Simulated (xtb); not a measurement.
**GFN1-xTB run of GaAsH5F (SMILES [F][GaH2-][AsH3+])**

Aim: the vertical ionisation energy of GaAsH5F at GFN1-xTB, from 2 runs. 

The calculation is run with xtb 6.7.1.

11 further runs of the same task are left out: 11 set aside as unsound or not needed.

**1. The molecule**

GaAsH5F has 8 atoms, charge 0, and is taken as a singlet. SMILES: `[F][GaH2-][AsH3+]`. The shape comes from GFN2-xTB, which is rough for such elements, and wasn't checked as a minimum.

Bond lengths: F1–Ga2 1.743 Å, Ga2–As3 2.856 Å, Ga2–H4 1.542 Å, Ga2–H5 1.541 Å, As3–H6 1.496 Å, As3–H7 1.497 Å, As3–H8 1.493 Å. Some angles: F1–Ga2–As3 98.6°, F1–Ga2–H4 114.1°, F1–Ga2–H5 114.2°, As3–Ga2–H4 96.5°, As3–Ga2–H5 96.7°, Ga2–As3–H6 123.6°, Ga2–As3–H7 123.4°, Ga2–As3–H8 128.0°, H4–Ga2–H5 127.0°, H6–As3–H7 90.2°.

**2. Energy and forces at GFN1-xTB**

File input.xyz:

```xyz
8

F     -2.40182     0.59590    -0.69114
Ga    -0.75772     0.94955    -1.14974
As     0.58362    -0.65504     0.79501
H     -0.26751     0.17182    -2.38733
H     -0.24074     2.31097    -0.64606
H      1.57506    -0.11120     1.77520
H      1.53156    -1.75782     0.44105
H     -0.02246    -1.50417     1.86302
```

The run is started by

```bash
$ xtb --gfn1 --grad -- input.xyz | tee xtb.out
```

What it wrote:

```text
* xtb version 6.7.1
[...]
[WARNING] Please study the warnings concerning your input carefully
-1- prog_main_parseArguments: The use of '--gfn1' is discouraged, please use '--gfn 1' next time
########################################################################
[...]
          :  # basis functions                  34          :
[...]
          :  # electrons                        20          :
[...]
          :  Hamiltonian                  GFN1-xTB          :
[...]
          :  net charge                          0          :
          :  unpaired electrons                  0          :
[...]
   *** convergence criteria satisfied after 10 iterations ***
[...]
         ::                     SUMMARY                     ::
         :::::::::::::::::::::::::::::::::::::::::::::::::::::
         :: total energy             -11.580527720690 Eh    ::
         :: gradient norm              0.018570369704 Eh/a0 ::
         :: HOMO-LUMO gap              5.495703665157 eV    ::
         ::.................................................::
         :: SCC energy               -11.613000479649 Eh    ::
         :: -> electrostatic           0.042009047816 Eh    ::
         :: repulsion energy           0.034457868686 Eh    ::
         :: dispersion energy         -0.001985109727 Eh    ::
         :: halogen bond corr.         0.000000000000 Eh    ::
         :: add. restraining           0.000000000000 Eh    ::
         :: total charge               0.000000000000 e     ::
         :::::::::::::::::::::::::::::::::::::::::::::::::::::
[...]
        10        2.0000           -0.4391444             -11.9497 (HOMO)
        11                         -0.2371810              -6.4540 (LUMO)
[...]
     #   Z sym  total        # sym  WBO       # sym  WBO       # sym  WBO
 ---------------------------------------------------------------------------
     1   9 F    1.063 --     2 Ga   0.976
     2  31 Ga   3.102 --     1 F    0.976     5 H    0.876     4 H    0.876
                             3 As   0.299
     3  33 As   3.228 --     6 H    0.962     7 H    0.962     8 H    0.958
                             2 Ga   0.299
     4   1 H    0.992 --     2 Ga   0.876
     5   1 H    0.992 --     2 Ga   0.876
     6   1 H    1.000 --     3 As   0.962
     7   1 H    1.000 --     3 As   0.962
     8   1 H    0.999 --     3 As   0.958
 ---------------------------------------------------------------------------
[...]
          | TOTAL ENERGY              -11.580527720690 Eh   |
          | GRADIENT NORM               0.018570369704 Eh/α |
          | HOMO-LUMO GAP               5.495703665157 eV   |
           -------------------------------------------------
[...]
```

Standard error:

```text
normal termination of xtb
```

Run time: 0.03 s. Hardware: 1 thread of Intel Xeon 6975P-C (Granite Rapids), shared host.

**3. The doublet cation**

File .CHRG:

```
1
```

File .UHF:

```
1
```

File start.xyz:

```xyz
8
AsFGaH5
F     -2.40182     0.59590    -0.69114
Ga    -0.75772     0.94955    -1.14974
As     0.58362    -0.65504     0.79501
H     -0.26751     0.17182    -2.38733
H     -0.24074     2.31097    -0.64606
H      1.57506    -0.11120     1.77520
H      1.53156    -1.75782     0.44105
H     -0.02246    -1.50417     1.86302
```

The run is started by

```bash
$ xtb start.xyz --grad --json --gfn 1 --parallel 1 > run.log 2> xtb.err
```

What it wrote:

```text
* xtb version 6.7.1
[...]
          :  # basis functions                  34          :
[...]
          :  # electrons                        19          :
[...]
          :  Hamiltonian                  GFN1-xTB          :
[...]
          :  net charge                          1          :
          :  unpaired electrons                  1          :
[...]
   *** convergence criteria satisfied after 16 iterations ***
[...]
         ::                     SUMMARY                     ::
         :::::::::::::::::::::::::::::::::::::::::::::::::::::
         :: total energy             -11.030401145011 Eh    ::
         :: gradient norm              0.033667841746 Eh/a0 ::
         :: HOMO-LUMO gap              6.242186939643 eV    ::
         ::.................................................::
         :: SCC energy               -11.062873903970 Eh    ::
         :: -> electrostatic           0.124548099423 Eh    ::
         :: repulsion energy           0.034457868686 Eh    ::
         :: dispersion energy         -0.001985109727 Eh    ::
         :: halogen bond corr.         0.000000000000 Eh    ::
         :: add. restraining           0.000000000000 Eh    ::
         :: total charge               1.000000000002 e     ::
         :::::::::::::::::::::::::::::::::::::::::::::::::::::
[...]
        10        1.2313           -0.6563579             -17.8604 (HOMO)
        11                         -0.4269617             -11.6182 (LUMO)
[...]
     #   Z sym  total        # sym  WBO       # sym  WBO       # sym  WBO
 ---------------------------------------------------------------------------
     1   9 F    1.168 --     2 Ga   1.001
     2  31 Ga   2.802 --     1 F    1.001     5 H    0.695     4 H    0.694
                             3 As   0.317
     3  33 As   3.065 --     7 H    0.910     6 H    0.910     8 H    0.904
                             2 Ga   0.317
     4   1 H    0.830 --     2 Ga   0.694
     5   1 H    0.831 --     2 Ga   0.695
     6   1 H    0.960 --     3 As   0.910
     7   1 H    0.960 --     3 As   0.910
     8   1 H    0.954 --     3 As   0.904
 ---------------------------------------------------------------------------
[...]
          | TOTAL ENERGY              -11.030401145011 Eh   |
          | GRADIENT NORM               0.033667841746 Eh/α |
          | HOMO-LUMO GAP               6.242186939643 eV   |
           -------------------------------------------------
[...]
```

Standard error:

```text
normal termination of xtb
```

Wall time 0.03 s (1 thread of Intel Xeon 6975P-C (Granite Rapids), shared host).

**4. Results**

At GFN1-xTB:

| quantity | value |
| --- | --- |
| singlet GaAsH5F: total energy | -11.58053 Eh |
| singlet GaAsH5F: dipole moment | 4.54 D |
| singlet GaAsH5F: HOMO energy | -11.95 eV |
| singlet GaAsH5F: LUMO energy | -6.45 eV |
| singlet GaAsH5F: HOMO–LUMO gap | 5.50 eV |
| singlet GaAsH5F: dispersion energy | -5.21 kJ/mol |
| singlet GaAsH5F: largest force on an atom | 0.511 eV/Å |
| doublet cation: total energy | -11.03040 Eh |
| doublet cation: HOMO energy (partly filled) | -17.86 eV |
| doublet cation: LUMO energy | -11.62 eV |
| doublet cation: dispersion energy | -5.21 kJ/mol |
| doublet cation: largest force on an atom | 1.158 eV/Å |
| vertical ionisation energy (to the doublet cation) | 14.970 eV |

What this shows: The vertical ionisation energy comes to 14.97 eV (345 kcal/mol). The largest force (singlet GaAsH5F) is 0.51 eV/Å: the shape isn't a stationary point for this species at this level. xTB total energies overstate such differences by several eV unless an empirical shift is taken off; none is applied here. Mulliken charges (doublet cation) run from -0.26 on F1 to +0.65 on Ga2.
